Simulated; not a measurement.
**BiH: from a guess to a relaxed structure**

The task: take a trial cell of BiH to zero force and stress.

Method: DFT PBE, scalar-relativistic, plane waves, PAW.

1 further run of the same task is left out (it didn't finish).

**1. The structure to begin with**

Symmetry: P6_3mc, No. 186, hexagonal system. Conventional cell: a = 4.428 Å, b = 4.428 Å, c = 4.780 Å, α = 90.00°, β = 90.00°, γ = 120.00°. Around Bi (site symmetry 3m) lie 1 H at 1.57 Å. H (site symmetry 3m) has 1 Bi at 1.57 Å as nearest neighbours.

Structure file:

```cif
data_structure
_symmetry_space_group_name_H-M 'P 1'
_symmetry_Int_Tables_number 1
_cell_length_a 4.4283
_cell_length_b 4.4283
_cell_length_c 4.7795
_cell_angle_alpha 90.000
_cell_angle_beta 90.000
_cell_angle_gamma 120.000
_cell_volume 81.17
loop_
_atom_site_label
_atom_site_type_symbol
_atom_site_fract_x
_atom_site_fract_y
_atom_site_fract_z
_atom_site_occupancy
Bi1 Bi 0.33333 0.66667 0.68151 1
Bi2 Bi 0.66667 0.33333 0.18151 1
H1 H 0.33333 0.66667 0.35282 1
H2 H 0.66667 0.33333 0.85282 1
```

Recipe of the guess: random cell by space group and Wyckoff sites (P6_3mc, No. 186). The dimensions are guesses.

**2. The guess as it stands, on a coarse mesh**

File input.yaml:

```yaml
crystal:
  lattice:
    - [4.42825196, 0.0, 0.0]
    - [-2.21412598, 3.8349787, 0.0]
    - [0.0, 0.0, 4.77950402]
  atoms:
    - { symbol: Bi, position: [0.33333333, 0.66666667, 0.68151217] }
    - { symbol: Bi, position: [0.66666667, 0.33333333, 0.18151217] }
    - { symbol: H, position: [0.33333333, 0.66666667, 0.35281684] }
    - { symbol: H, position: [0.66666667, 0.33333333, 0.85281684] }
basis:
  ecutwfc: 420
kpoints:
  mp_grid: { grid: [6, 6, 4] }
hamiltonian:
  xc: pbe
scf:
  occupations: { method: gaussian, width: 0.1 }
  lower_state_search: "off"
output:
  forces: true
  stress: true
  eigenvalues: true
```

Started as:

```
$ dft run input.yaml --threads 1 --pin off --max-ram 2560MiB --backend cpu --events-out ev --progress --plain --runs-dir out
```

Output, shortened:

```text
[...]
SCF converged after 6 iterations
Free energy (F): -24820.704557 eV
[...]
E sigma→0 (E₀):  -24820.700152 eV
Entropy (-TS):   -0.008810 eV (-2.202 meV/atom)
Fermi energy:    8.492299 eV
[...]
--- Forces (eV/Å), atoms counted from 1 ---
  atom   1  Bi    -0.00000000     0.00000000     4.80029970
  atom   2  Bi    -0.00000000    -0.00000000     4.80029970
  atom   3  H      0.00000000     0.00000000    -4.80029006
  atom   4  H      0.00000000    -0.00000000    -4.80029006
[...]
--- Stress (GPa, compression-positive) ---
        3.073204       0.000000      -0.000000
       -0.000000       3.073204      -0.000000
        0.000000       0.000000      32.436119
  P = ⅓ Tr σ = 12.8608 GPa (128.608 kbar)
--- Band table (eV; the first three rows and the last of 21) ---
  k-point 0: bands = ["-14.6842", "-14.5840", "-14.4319", "-14.4319", "-14.3579", "-14.3579", "-14.3557", "-14.3557", "-14.2922", "-14.2922", "-4.9585", "-1.1175", "2.9032", "7.4969", "7.7283", "7.7283", "9.0628", "10.3487", "10.3487", "13.1093"]
[...]
```

It took 2 s on 1 thread of Intel Xeon at 2.60GHz (Ice Lake), shared host; peak memory 0.41 GiB.

The probe gives pressure 12.9 GPa, largest force 4.80 eV/Å, gap on this mesh none (metal). A cheap, loose relaxation comes first.

**3. Rough relaxation on the coarse mesh**

Edit input.yaml of step 2 so:

```diff
@@ -23 +23,6 @@
   eigenvalues: true
+relax:
+  adjacent_minimum: "off"
+  f_tol: 0.04
+  max_steps: 70
+  cell: { stress_tol: 0.4 }
```

Started as:

```
$ dft run input.yaml --threads 1 --pin off --max-ram 2560MiB --backend cpu --events-out ev --progress --plain --runs-dir out
```

Output:

```text
Warning: RAYON_NUM_THREADS=1 ignored (pool sized by the plan → 1); use --threads N
Engine: dft, x86_64-unknown-linux-gnu
Pseudopotentials: kind: paw
Pseudopotential: Bi, paw, valence charge 15, recommended cutoff 420 eV (normal), Bi.paw
Pseudopotential: H, paw, valence charge 1, recommended cutoff 420 eV (normal), H.paw
Functional definition: PBE
  parameter kappa = 0.804
  parameter beta = 0.06672455060314922
  exchange = pbe_x(kappa = kappa, mu = beta*pi^2/3)
  correlation = pbe_c(beta = beta)
Crystal: 4 atoms, lattice volume = 81.167 Å³
Basis set: ecut = 420 eV, 1557 PW (Γ), exchange–correlation on 60×60×64 points (8 copies of the dense FFT grid, shifted against one another)
Bands: 20, of which v1, the nominal top of the filled ones, is band 16 counted from 1 (15 counted from 0)
Symmetry: 12 space group operations
Space group: P63mc (ITA 186), of the structure as read, at distance tolerance 4.3e-5 Å
k-points: 21 of 144 (time reversal used)
Non-local potential: Bi, projectors of the file, l = 0: 2, l = 1: 2, l = 2: 2, l = 3: 2
Non-local potential: H, projectors of the file, l = 0: 2, l = 1: 1
PAW form: soft (Blöchl's): semilocal exchange-correlation on the pseudo side does not see the compensation charge
PAW one-centre angular grid: Bi, 590 points (default); XC on 64 Gauss nodes
PAW one-centre angular grid: H, 110 points (default); XC on 64 Gauss nodes
Initial density: superposition of atomic densities (neutral atoms: chi_scale 0, normalization atom), corrected by the library's trained network
Initial wavefunctions: pseudopotential atomic-orbital guess
Functional: x = pbe(κ = 0.804, μ = 0.2195149727645171), c = pbe(β = 0.06672455060314922)
SCF iter   1: F=—  HF=-24820.702704 eV  |F-HF|=—  |Δ(HF+E_count)|=         —  Δρ=2.44e-3  dr2=7.16e-3  ethr=1.77e-3  ⟨swp⟩=5.8  Hψ=1970  notcnv=0
preconditioner: auto → Resta (q_TF=auto, 2.336 Å⁻¹)  ε∞=2.4  [insulator: Δε(μ)=0.190 eV  Ē_g=19.432 eV  σ=0.100 eV  W_gap=0.72  n_scr=20 (ndim 8)  ℏωp=23.3 eV  f_vac=0.003  D(μ)=1.73/eV (n_scr^D=8)  ε∞_Penn≈2.4]
SCF iter   2: F=—  HF=-24820.703987 eV  |F-HF|=—  |Δ(HF+E_count)|=   1.28e-3  Δρ=1.39e-3  dr2=2.53e-3  ethr=2.24e-5  ⟨swp⟩=2.0  Hψ=664  notcnv=0
SCF iter   3: F=—  HF=-24820.704438 eV  |F-HF|=—  |Δ(HF+E_count)|=   4.51e-4  Δρ=2.30e-4  dr2=5.31e-5  ethr=7.89e-6  ⟨swp⟩=2.0  Hψ=518  notcnv=0
SCF iter   4: F=—  HF=-24820.704554 eV  |F-HF|=—  |Δ(HF+E_count)|=   1.17e-4  Δρ=6.91e-5  dr2=4.66e-6  ethr=1.66e-7  ⟨swp⟩=2.1  Hψ=756  notcnv=0
SCF iter   5: F=—  HF=-24820.704556 eV  |F-HF|=—  |Δ(HF+E_count)|=   1.87e-6  Δρ=1.89e-5  dr2=2.78e-7  ethr=1.46e-8  ⟨swp⟩=2.0  Hψ=753  notcnv=0
SCF iter   6: F=-24820.704557 eV  HF=-24820.704557 eV  |F-HF|=2.15e-8  |Δ(HF+E_count)|=   4.39e-7  Δρ=4.63e-6  dr2=1.57e-8  ethr=3.13e-10  ⟨swp⟩=7.1  Hψ=2123  notcnv=0
SCF 1 converged in 6 iterations: F = -24820.704557 eV  dr2 = 1.57e-8
relax step   1: F+E_penalty+E_count = -24820.70455658 eV  Δ(F+E_penalty+E_count) = +0.000e0 eV  max|allowed force component| = 4.800e0 eV/Å  Δτ_max = 0.0000 Å  P = +12.861 GPa  Ω = 81.167 Å³  (6 SCF iters, dr2 threshold 1.00e-7 eV, accepted)
Crystal: 4 atoms, lattice volume = 93.414 Å³
Basis set: ecut = 420 eV, 1859 PW (Γ), exchange–correlation on 60×60×64 points (8 copies of the dense FFT grid, shifted against one another)
Initial density: handed on by an earlier stage of this run
Initial wavefunctions: those handed on with the density
iter 1 solved again at ethr=5.83e-4 eV; its pass at ethr=3.10e-3 eV (dr2=1.87e-1 eV) is discarded
SCF iter   1: F=—  HF=-24822.065186 eV  |F-HF|=—  |Δ(HF+E_count)|=         —  Δρ=1.63e-2  dr2=1.88e-1  ethr=5.83e-4  ⟨swp⟩=1.0  Hψ=3041  notcnv=0
preconditioner: auto → LDOS  [insulator: Δε(μ)=0.108 eV  Ē_g=7.741 eV  σ=0.100 eV  W_gap=0.55  n_scr=20 (ndim 8)  ℏωp=13.3 eV  f_vac=0.032  D(μ)=2.11/eV (n_scr^D=20)  ε∞_Penn≈4.0  β→1.0]
SCF iter   2: F=—  HF=-24822.016869 eV  |F-HF|=—  |Δ(HF+E_count)|=   4.83e-2  Δρ=4.04e-3  dr2=1.35e-2  ethr=5.83e-4  ⟨swp⟩=2.0  Hψ=590  notcnv=0
SCF iter   3: F=—  HF=-24822.017450 eV  |F-HF|=—  |Δ(HF+E_count)|=   5.81e-4  Δρ=1.80e-3  dr2=3.07e-3  ethr=4.22e-5  ⟨swp⟩=2.0  Hψ=809  notcnv=0
SCF iter   4: F=—  HF=-24822.016270 eV  |F-HF|=—  |Δ(HF+E_count)|=   1.18e-3  Δρ=3.02e-4  dr2=8.95e-5  ethr=9.61e-6  ⟨swp⟩=2.0  Hψ=747  notcnv=0
SCF iter   5: F=—  HF=-24822.016232 eV  |F-HF|=—  |Δ(HF+E_count)|=   3.80e-5  Δρ=6.70e-5  dr2=5.82e-6  ethr=2.80e-7  ⟨swp⟩=2.0  Hψ=756  notcnv=0
SCF iter   6: F=—  HF=-24822.016233 eV  |F-HF|=—  |Δ(HF+E_count)|=   1.17e-6  Δρ=3.21e-5  dr2=6.73e-7  ethr=1.82e-8  ⟨swp⟩=2.0  Hψ=758  notcnv=0
SCF iter   7: F=-24822.016233 eV  HF=-24822.016233 eV  |F-HF|=1.57e-8  |Δ(HF+E_count)|=   1.35e-7  Δρ=5.32e-6  dr2=1.89e-8  ethr=1.25e-9  ⟨swp⟩=6.4  Hψ=2002  notcnv=0
SCF 2 converged in 7 iterations: F = -24822.016233 eV  dr2 = 1.89e-8
relax step   2: F+E_penalty+E_count = -24822.01623273 eV  Δ(F+E_penalty+E_count) = -1.312e0 eV  max|allowed force component| = 4.640e-1 eV/Å  Δτ_max = 0.1012 Å  P = -0.444 GPa  Ω = 93.414 Å³  energy of the carried Pulay correction = -6.486e-3 eV  (7 SCF iters, dr2 threshold 4.00e-7 eV, accepted)
Crystal: 4 atoms, lattice volume = 84.130 Å³
Basis set: ecut = 420 eV, 1631 PW (Γ), exchange–correlation on 60×60×64 points (8 copies of the dense FFT grid, shifted against one another)
iter 1 solved again at ethr=5.01e-5 eV; its pass at ethr=3.10e-3 eV (dr2=1.60e-2 eV) is discarded
SCF iter   1: F=—  HF=-24822.075828 eV  |F-HF|=—  |Δ(HF+E_count)|=         —  Δρ=4.28e-3  dr2=1.69e-2  ethr=5.01e-5  ⟨swp⟩=2.0  Hψ=2491  notcnv=0
preconditioner: auto → Kerker (q_TF=auto, 2.322 Å⁻¹)  [metal: Δε(μ)=0.057 eV  Ē_g=8.061 eV  σ=0.100 eV  W_gap=0.31  n_scr=20 (ndim 8)  ℏωp=14.0 eV  f_vac=0.006  D(μ)=2.82/eV (n_scr^D=20)]
SCF iter   2: F=—  HF=-24822.072530 eV  |F-HF|=—  |Δ(HF+E_count)|=   3.30e-3  Δρ=2.29e-3  dr2=5.33e-3  ethr=5.01e-5  ⟨swp⟩=1.1  Hψ=422  notcnv=0
SCF iter   3: F=—  HF=-24822.071205 eV  |F-HF|=—  |Δ(HF+E_count)|=   1.32e-3  Δρ=4.43e-4  dr2=2.06e-4  ethr=1.67e-5  ⟨swp⟩=2.4  Hψ=537  notcnv=0
SCF iter   4: F=—  HF=-24822.071262 eV  |F-HF|=—  |Δ(HF+E_count)|=   5.73e-5  Δρ=1.07e-4  dr2=2.40e-5  ethr=6.45e-7  ⟨swp⟩=1.6  Hψ=482  notcnv=0
SCF iter   5: F=—  HF=-24822.071267 eV  |F-HF|=—  |Δ(HF+E_count)|=   4.80e-6  Δρ=4.31e-5  dr2=3.63e-6  ethr=7.51e-8  ⟨swp⟩=2.0  Hψ=507  notcnv=0
SCF iter   6: F=-24822.071269 eV  HF=-24822.071269 eV  |F-HF|=1.73e-7  |Δ(HF+E_count)|=   1.58e-6  Δρ=1.61e-5  dr2=2.45e-7  ethr=1.25e-9  ⟨swp⟩=3.9  Hψ=1886  notcnv=0
SCF 3 converged in 6 iterations: F = -24822.071269 eV  dr2 = 2.45e-7
relax step   3: F+E_penalty+E_count = -24822.07126870 eV  Δ(F+E_penalty+E_count) = -5.504e-2 eV  max|allowed force component| = 3.638e-1 eV/Å  Δτ_max = 0.0529 Å  P = +1.617 GPa  Ω = 84.130 Å³  energy of the carried Pulay correction = -1.657e-3 eV  (6 SCF iters, dr2 threshold 4.00e-7 eV, accepted)
[... 11 lines left out ...]
relax step   4: F+E_penalty+E_count = -24822.12731254 eV  Δ(F+E_penalty+E_count) = -5.604e-2 eV  max|allowed force component| = 1.062e-1 eV/Å  Δτ_max = 0.0267 Å  P = -0.211 GPa  Ω = 83.888 Å³  energy of the carried Pulay correction = -1.524e-3 eV  (6 SCF iters, dr2 threshold 4.00e-7 eV, accepted)
[... 11 lines left out ...]
relax step   5: F+E_penalty+E_count = -24822.20661713 eV  Δ(F+E_penalty+E_count) = -7.930e-2 eV  max|allowed force component| = 1.120e-1 eV/Å  Δτ_max = 0.0092 Å  P = -1.045 GPa  Ω = 82.332 Å³  energy of the carried Pulay correction = -6.589e-4 eV  (6 SCF iters, dr2 threshold 4.00e-7 eV, accepted)
[... 12 lines left out ...]
relax step   6: F+E_penalty+E_count = -24822.29835366 eV  Δ(F+E_penalty+E_count) = -9.174e-2 eV  max|allowed force component| = 4.868e-3 eV/Å  Δτ_max = 0.0017 Å  P = -0.512 GPa  Ω = 77.553 Å³  energy of the carried Pulay correction = +2.104e-3 eV  (6 SCF iters, dr2 threshold 4.00e-7 eV, accepted)
[... 11 lines left out ...]
relax step   7: F+E_penalty+E_count = -24822.27266118 eV  Δ(F+E_penalty+E_count) = +2.569e-2 eV  max|allowed force component| = 4.397e-2 eV/Å  Δτ_max = 0.0105 Å  P = +2.278 GPa  Ω = 72.288 Å³  energy of the carried Pulay correction = +5.349e-3 eV  (6 SCF iters, dr2 threshold 4.00e-7 eV, rejected (line search))
[... 11 lines left out ...]
relax step   8: F+E_penalty+E_count = -24822.31384344 eV  Δ(F+E_penalty+E_count) = -1.549e-2 eV  max|allowed force component| = 2.213e-2 eV/Å  Δτ_max = 0.0030 Å  P = +0.098 GPa  Ω = 75.738 Å³  energy of the carried Pulay correction = +3.198e-3 eV  (7 SCF iters, accepted)
Basis set: ecut = 420 eV, 1507 PW (Γ), exchange–correlation on 54×54×80 points (8 copies of the dense FFT grid, shifted against one another)
Initial wavefunctions: pseudopotential atomic-orbital guess (no wavefunctions were taken with the density)
iter 1 solved again at ethr=4.19e-7 eV; its pass at ethr=3.10e-3 eV (dr2=1.34e-4 eV) is discarded
SCF iter   1: F=—  HF=-24822.317842 eV  |F-HF|=—  |Δ(HF+E_count)|=         —  Δρ=1.09e-3  dr2=3.52e-5  ethr=4.19e-7  ⟨swp⟩=3.7  Hψ=3225  notcnv=0
preconditioner: auto → Kerker (q_TF=auto, 2.363 Å⁻¹)  [metal: Δε(μ)=0.042 eV  Ē_g=18.809 eV  σ=0.100 eV  W_gap=0.23  n_scr=22 (ndim 8)  ℏωp=24.1 eV  f_vac=0.000  D(μ)=1.75/eV (n_scr^D=8)]
SCF iter   2: F=—  HF=-24822.320657 eV  |F-HF|=—  |Δ(HF+E_count)|=   2.82e-3  Δρ=5.54e-4  dr2=8.75e-6  ethr=1.10e-7  ⟨swp⟩=2.1  Hψ=523  notcnv=0
SCF iter   3: F=—  HF=-24822.321638 eV  |F-HF|=—  |Δ(HF+E_count)|=   9.81e-4  Δρ=2.69e-5  dr2=5.98e-8  ethr=2.74e-8  ⟨swp⟩=2.0  Hψ=537  notcnv=0
SCF iter   4: F=—  HF=-24822.321612 eV  |F-HF|=—  |Δ(HF+E_count)|=   2.61e-5  Δρ=4.98e-6  dr2=3.50e-9  ethr=8.00e-12  ⟨swp⟩=7.3  Hψ=2186  notcnv=0
SCF iter   5: F=-24822.321612 eV  HF=-24822.321612 eV  |F-HF|=4.37e-11  |Δ(HF+E_count)|=   5.24e-8  Δρ=5.56e-7  dr2=2.75e-10  ethr=8.00e-12  ⟨swp⟩=4.6  Hψ=1328  notcnv=0
SCF 9 converged in 5 iterations: F = -24822.321612 eV  dr2 = 2.75e-10
relax step   9: F+E_penalty+E_count = -24822.32161196 eV  Δ(F+E_penalty+E_count) = -7.769e-3 eV  max|allowed force component| = 2.497e-2 eV/Å  Δτ_max = 0.0000 Å  P = +0.235 GPa  Ω = 75.738 Å³  stress off target by 2.79e-1 GPa  SCF on the basis re-selected at this cell (its energy is not comparable with the rows above)  (5 SCF iters)
basis re-selected at this cell: Δ(F+E_penalty+E_count) = -7.769e-3 eV, ΔP = +0.137 GPa vs the last step (what re-selecting the basis moved, of the pressure what is left beyond the Pulay correction that the steps carried, after the strain that the cell walked since its last selection, with what the two solves' SCF thresholds leave and, on support functions, any second-order correction that the steps lacked; it is no measure of the basis error at this ecutwfc). The dense FFT grid was sized anew with the basis: this SCF ran on 27×27×40 points, the steps before it on 30×30×32, so part of this shift can come from that change (see relax.cell in the input reference). This SCF's stress stands 2.79e-1 GPa from its target on what of the cell is left free (relax.cell.stress_tol is 4.00e-1 GPa) and its largest allowed force component is 2.50e-2 eV/Å (relax.f_tol is 4.00e-2 eV/Å): within both
SCF converged after 5 iterations
Free energy (F): -24822.321612 eV
Harris-Foulkes:  -24822.321612 eV  (|F-HF|=4.37e-11)
Internal energy: -24822.312862 eV  (E = F + TS)
E sigma→0 (E₀):  -24822.317237 eV
Entropy (-TS):   -0.008750 eV (-2.188 meV/atom)
Fermi energy:    9.774581 eV
--- Per-component energies (eV) ---
  E_band       = -223.463439
  E_kinetic    = 628.368938
  E_local      = -3050.652160  (includes V_loc(G=0)·N_el)
  E_nonlocal   = 1123.292580
  E_hartree    = 979.535730
  E_xc         = -319.813004
  E_vxc        = -310.717472  (∫ρ·V_xc dr)
  E_paw        = -21326.702925  (= ΣΔE_a)
  E_vpaw       = -572.824095  (= ΣTr[D̂ρ^β])
  E_aug_tail   = -0.002792  (compensation charges beyond the density's cutoff)
  E_ewald      = -2856.339228
  E_smearing   = -0.008750  (= −TS)
  E_closure    = -0.000000  (closes the sum)
  Σ components = -24822.321612   (vs F -24822.321612, Δ=0.00e0)
--- Forces (eV/Å), atoms counted from 1 ---
  atom   1  Bi     0.00000000    -0.00000000    -0.02496740
  atom   2  Bi     0.00000000     0.00000000    -0.02496740
  atom   3  H     -0.00000000     0.00000000     0.02496973
  atom   4  H     -0.00000000    -0.00000000     0.02496973
  max |Σ_I F_I| component: 4.64e-6 eV/Å
--- Stress (GPa, compression-positive) ---
        0.212629       0.000000      -0.000000
        0.000000       0.212629       0.000000
       -0.000000       0.000000       0.279391
  P = ⅓ Tr σ = 0.2349 GPa (2.349 kbar)
--- Band table (eV; the first three rows and the last of 21) ---
  k-point 0: bands = ["-13.5221", "-13.5080", "-13.5080", "-13.4853", "-13.4708", "-13.4708", "-13.4658", "-13.4658", "-13.4179", "-13.4179", "-3.7891", "-0.6284", "3.9347", "9.0129", "9.9337", "10.4721", "10.4721", "12.3571", "12.3571", "14.0978"]
  k-point 1: bands = ["-13.5157", "-13.5092", "-13.5092", "-13.4897", "-13.4786", "-13.4786", "-13.4557", "-13.4557", "-13.4191", "-13.4191", "-3.5020", "-1.4398", "5.1655", "9.1278", "9.4218", "10.7173", "10.7173", "12.0602", "12.0602", "13.0859"]
  k-point 2: bands = ["-13.5017", "-13.5017", "-13.4995", "-13.4995", "-13.4995", "-13.4995", "-13.4319", "-13.4319", "-13.4319", "-13.4319", "-2.6660", "-2.6660", "7.3543", "7.3543", "10.8305", "10.8305", "11.3572", "11.3572", "11.3572", "11.3572"]
  k-point 20: bands = ["-13.5243", "-13.5243", "-13.4771", "-13.4771", "-13.4535", "-13.4535", "-13.4424", "-13.4424", "-13.4280", "-13.4280", "-0.8958", "-0.8958", "3.3464", "3.3464", "7.0586", "7.0586", "11.8198", "11.8198", "13.4877", "13.4877"]
--- Relaxed structure (8 steps of the walk, 7 accepted, 1 SCFs on fresh bases) ---
  F+E_penalty+E_count = -24822.32161196 eV   max|allowed force component| = 2.497e-2 eV/Å   (the final SCF, on the basis selected at the relaxed cell)
  cell:  # Å, volume = 75.7383 Å³
    - [3.959413638683855, 0.0, 1.5101497692404882e-33]
    - [-1.9797068193419276, 3.4289527951908, -3.001781668179934e-34]
    - [1.629935909313859e-33, 5.669342293265597e-34, 5.578571883646075]
  atoms:
    - { symbol: Bi, position: [0.3333333333333333, 0.6666666666666666, 0.7184044072229645] }
    - { symbol: Bi, position: [0.6666666666666666, 0.3333333333333333, 0.2184044072229646] }
    - { symbol: H, position: [0.3333333333333333, 0.6666666666666666, 0.3159246027770353] }
    - { symbol: H, position: [0.6666666666666666, 0.3333333333333333, 0.8159246027770352] }
```

Wall time 23 s (1 thread of Intel Xeon at 2.60GHz (Ice Lake), shared host); peak memory 0.42 GiB.

Step by step:

| step | E - E(step 1) (eV/cell) | largest force component (eV/Å) | pressure (GPa) | volume (Å³) |
| --- | --- | --- | --- | --- |
| 1 | 0.0000 | 4.8003 | 12.86 | 81.17 |
| 2 | -1.3117 | 0.4640 | -0.44 | 93.41 |
| 3 | -1.3667 | 0.3638 | 1.62 | 84.13 |
| 4 | -1.4228 | 0.1062 | -0.21 | 83.89 |
| 5 | -1.5021 | 0.1120 | -1.04 | 82.33 |
| 6 | -1.5938 | 0.0049 | -0.51 | 77.55 |
| 7 | -1.5681 | 0.0440 | 2.28 | 72.29 |
| 8 | -1.6093 | 0.0221 | 0.10 | 75.74 |
| 9 | -1.6171 | 0.0250 | 0.23 | 75.74 |

Step 1 is the start. Step 9 repeats the geometry before it on a plane-wave basis chosen anew for that cell, so its energy need not be comparable with the rows above. Step 7 was tried and not accepted.

|  | before | after | change |
| --- | --- | --- | --- |
| a (Å) | 4.428 | 3.959 | -10.6 % |
| b (Å) | 4.428 | 3.959 | -10.6 % |
| c (Å) | 4.780 | 5.579 | +16.7 % |
| volume (Å³/atom) | 20.29 | 18.93 | -6.7 % |
| shortest distance (Å) | 1.571 | 2.245 | +42.9 % |
| space group (0.01 Å) | P6_3mc | P6_3mc | same |

The run keeps the 12 symmetry operations of the start, so it could not have lowered the symmetry.

(Continued in part 2 of 3.)
